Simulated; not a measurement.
# HgI2: how the settings move a single-point run

Question: which choices in the input matter for HgI2? The cell is built on a prototype (fluorite) and needn't be the phase found in nature.

Program: an electronic-structure code. Level of theory: reference: DFT, HSE06, plane waves, PAW. These are calculated values, not measurements.

2 further runs of the same task are left out: 2 that didn't finish.

### Step 1. Starting point

The structure is cubic, space group Fm-3m (No. 225). Conventional cell: a = 7.679 Å, b = 7.679 Å, c = 7.679 Å, α = 90.00°, β = 90.00°, γ = 90.00°. Around Hg (site symmetry m-3m) lie 8 I at 3.32 Å. I (site symmetry -43m) is surrounded by 4 Hg at 3.32 Å.

As a file:

```xyz
3
Lattice="0.0000 3.8394 3.8394 3.8394 0.0000 3.8394 3.8394 3.8394 0.0000" Properties=species:S:1:pos:R:3 pbc="T T T"
Hg    0.0000    0.0000    0.0000
I     1.9197    1.9197    1.9197
I     5.7591    5.7591    5.7591
```

### Step 2. Reference

File input.yaml:

```yaml
crystal:
  lattice:
    - [0.0, 3.8393698073, 3.8393698073]
    - [3.8393698073, 0.0, 3.8393698073]
    - [3.8393698073, 3.8393698073, 0.0]
  atoms:
    - { symbol: Hg, position: [0.0, 0.0, 0.0] }
    - { symbol: I, position: [0.25, 0.25, 0.25] }
    - { symbol: I, position: [0.75, 0.75, 0.75] }
kpoints:
  mp_grid: { grid: [4, 4, 4] }
hamiltonian:
  xc: hse06
scf:
  occupations: { method: fermi_dirac, width: 0.02 }
  n_extra_bands: 4
output:
  forces: true
  stress: true
  eigenvalues: true
  write_density: true
  write_potential: true
  elf: true
  volumetric_format: npy
```

Launch:

```
dft run input.yaml --threads 4 --pin off --max-ram 3686MiB --backend cpu --events-out ev --progress --plain --runs-dir out
```

Standard output, shortened:

```text
Warning: output.stress: scf.convergence.dr2_threshold = 1e-7 eV (the SCF's general default) is looser than the 3e-10 eV advised for a printed stress (1e-10 eV for each atom of the cell: 3). What an SCF threshold leaves in a stress goes as its square root, and in the free energy as the [...]
Warning: output.stress: scf.exx.energy_threshold = 1e-6 eV is looser than the 3e-8 eV advised for a stress under a hybrid functional (1e-8 eV for each atom of the cell: 3). Every SCF of the exchange loop can meet its threshold on dr2 while the loop round them stops early: no threshold on [...]
Warning: RAYON_NUM_THREADS=4 ignored (pool sized by the plan → 4); use --threads N
scf.n_extra_bands = 4 over 27 filled bands (N_el = 54.0): the run solves 31 bands
[...]
Pseudopotentials: kind: paw
Pseudopotential: Hg, paw, valence charge 20, recommended cutoff 420 eV (normal), Hg.paw
Pseudopotential: I, paw, valence charge 17, recommended cutoff 420 eV (normal), I.paw
Functional definition: HSE06
[...]
Crystal: 3 atoms, lattice volume = 113.190 Å³
Basis set: ecut = 420 eV, 2229 PW (Γ), exchange–correlation on 80×80×80 points (8 copies of the dense FFT grid, shifted against one another)
Bands: 31, of which v1, the nominal top of the filled ones, is band 27 counted from 1 (26 counted from 0)
Symmetry: 48 space group operations
Space group: Fm-3m (ITA 225), of the structure as read, at distance tolerance 4.8e-5 Å
k-points: 8 of 64
[...]
SCF iter   1: F=—  HF=-28838.893942 eV  |F-HF|=—  |Δ(HF+E_count)|=         —  Δρ=3.96e-3  dr2=3.67e-2  ethr=1.77e-3  ⟨swp⟩=7.8  Hψ=992  notcnv=0
[...]
Frozen-core exchange: fock
[...]
SCF 2 stopped early in 5 iterations: F = -28851.401406 eV  dr2 = 1.52e-6
hybrid outer 1: dexx = +4.418e-2 eV, tail = 1.38e-4 eV
[...]
Frozen-core exchange: fock
[...]
SCF iter   5: F=-28851.401137 eV  HF=-28851.401137 eV  |F-HF|=1.67e-10  |Δ(HF+E_count)|=   1.59e-8  Δρ=9.73e-7  dr2=4.85e-10  ethr=4.98e-11  ⟨swp⟩=3.6  Hψ=651  notcnv=0
[...]
hybrid outer 2: dexx = +1.285e-6 eV, tail = 5.99e-8 eV, Δε = 4.20e-3 eV (about 1.25e-4 eV left of the loop's levels)
hybrid SCF converged: 2 outer / 10 inner (+10 warm-up), last move |dexx| = 1.28e-6 eV, tail = 5.99e-8 eV
Stability not checked: this state was not tested for a lower state beside it, because the functional holds exact exchange (a hybrid, or Hartree-Fock), whose exchange loop this test does not read (fock_operator; see scf.lower_state_search)
Free energy (F): -28851.401137 eV
Frozen-core exchange: fock
[...]
E sigma→0 (E₀):  -28851.400172 eV
Entropy (-TS):   -0.001930 eV (-0.643 meV/atom)
Fermi energy:    6.260754 eV
[...]
--- Forces (eV/Å), atoms counted from 1 ---
  atom   1  Hg    -0.00000000     0.00000000    -0.00000000
  atom   2  I     -0.00000000    -0.00000000     0.00000000
  atom   3  I      0.00000000     0.00000000    -0.00000000
[...]
--- Stress (GPa, compression-positive) ---
       -0.560766      -0.000000      -0.000000
       -0.000000      -0.560766       0.000000
        0.000000       0.000000      -0.560766
  P = ⅓ Tr σ = -0.5608 GPa (-5.608 kbar)
--- Band table (eV; the first three rows and the last of 8) ---
[...]
```

Wall time 31 s (4 threads of Arm Neoverse N1, shared host); peak memory 1.5 GiB.

### Step 3. Changed: occupations.method cold, occupations.width 0.05

input.yaml, as its differences from that of step 2:

```diff
@@ -14,3 +14,3 @@
 scf:
-  occupations: { method: fermi_dirac, width: 0.02 }
+  occupations: { method: cold, width: 0.05 }
   n_extra_bands: 4
@@ -20,5 +20 @@
   eigenvalues: true
-  write_density: true
-  write_potential: true
-  elf: true
-  volumetric_format: npy
```

Launch:

```
dft run input.yaml --threads 4 --pin off --max-ram 3686MiB --backend cpu --events-out ev --progress --plain --runs-dir out
```

Standard output, shortened:

```text
Warning: output.stress: scf.convergence.dr2_threshold = 1e-7 eV (the SCF's general default) is looser than the 3e-10 eV advised for a printed stress (1e-10 eV for each atom of the cell: 3). What an SCF threshold leaves in a stress goes as its square root, and in the free energy as the [...]
Warning: output.stress: scf.exx.energy_threshold = 1e-6 eV is looser than the 3e-8 eV advised for a stress under a hybrid functional (1e-8 eV for each atom of the cell: 3). Every SCF of the exchange loop can meet its threshold on dr2 while the loop round them stops early: no threshold on [...]
Warning: RAYON_NUM_THREADS=4 ignored (pool sized by the plan → 4); use --threads N
scf.n_extra_bands = 4 over 27 filled bands (N_el = 54.0): the run solves 31 bands
[...]
Pseudopotentials: kind: paw
Pseudopotential: Hg, paw, valence charge 20, recommended cutoff 420 eV (normal), Hg.paw
Pseudopotential: I, paw, valence charge 17, recommended cutoff 420 eV (normal), I.paw
Functional definition: HSE06
[...]
Crystal: 3 atoms, lattice volume = 113.190 Å³
Basis set: ecut = 420 eV, 2229 PW (Γ), exchange–correlation on 80×80×80 points (8 copies of the dense FFT grid, shifted against one another)
[...]
hybrid outer 1: dexx = +4.526e-2 eV, tail = 1.41e-4 eV
[...]
Frozen-core exchange: fock
[...]
SCF iter   5: F=-28851.399329 eV  HF=-28851.399329 eV  |F-HF|=2.04e-10  |Δ(HF+E_count)|=   1.45e-8  S|Δr|=    0.00e0  Δρ=9.97e-7  dr2=5.23e-10  ethr=4.55e-11  ⟨swp⟩=3.6  Hψ=644  notcnv=0  defer=1
[...]
hybrid outer 2: dexx = +1.295e-6 eV, tail = 6.04e-8 eV, Δε = 4.35e-3 eV (about 1.30e-4 eV left of the loop's levels)
hybrid SCF converged: 2 outer / 10 inner (+10 warm-up), last move |dexx| = 1.30e-6 eV, tail = 6.04e-8 eV
Stability not checked: this state was not tested for a lower state beside it, because the functional holds exact exchange (a hybrid, or Hartree-Fock), whose exchange loop this test does not read (fock_operator; see scf.lower_state_search)
Free energy (F): -28851.399329 eV
Frozen-core exchange: fock
[...]
E sigma→0 (E₀):  -28851.399327 eV
Entropy (-TS):   -0.000006 eV (-0.002 meV/atom)
Fermi energy:    6.253482 eV
[...]
--- Forces (eV/Å), atoms counted from 1 ---
  atom   1  Hg    -0.00000000     0.00000000     0.00000000
  atom   2  I      0.00000000    -0.00000000     0.00000000
  atom   3  I      0.00000000     0.00000000    -0.00000000
[...]
--- Stress (GPa, compression-positive) ---
       -0.563785       0.000000      -0.000000
       -0.000000      -0.563785      -0.000000
        0.000000      -0.000000      -0.563785
  P = ⅓ Tr σ = -0.5638 GPa (-5.638 kbar)
--- Band table (eV; the first three rows and the last of 8) ---
[...]
```

Run time: 29 s. Hardware: 4 threads of Arm Neoverse N1, shared host; peak memory 1.5 GiB.

Changing the smearing hardly moves the energy: +0.3 meV/atom.

### Step 4. All runs together

| run | ending | energy change | pressure (GPa) | gap (eV) | force (eV/Å) | cycles | time |
| --- | --- | --- | --- | --- | --- | --- | --- |
| reference | converged | 0 | -0.6 | 0.00 | 0.00 | 20 | 31 s |
| 1: occupations.method cold, occupations.width 0.05 | converged | +0.3 meV/atom (σ→0) | -0.6 | 0.00 | 0.00 | 20 | 29 s |

Times don't compare one to one where runs were asked for different outputs or read a saved state (see the inputs); cycles may leave out searches for a lower state.

Residual by cycle in the longest SCF loop of each run; runs are numbered as in the table. The quantity is the density residual dr2, in eV.

```
cycle  reference    run 1
    1     0.0367   0.0368
    2     0.0056   0.0048
    3     1.3e-4   1.3e-4
    4     1.3e-5   1.2e-5
    5     4.5e-6   4.0e-6
    6     9.3e-7   9.4e-7
    7     2.0e-7   1.7e-7
    8     1.3e-8   1.5e-8
    9     1.1e-9  9.0e-10
   10    8.7e-11  1.5e-10
```

What this shows: Changing the smearing leaves the energy as it was (+0.3 meV/atom).
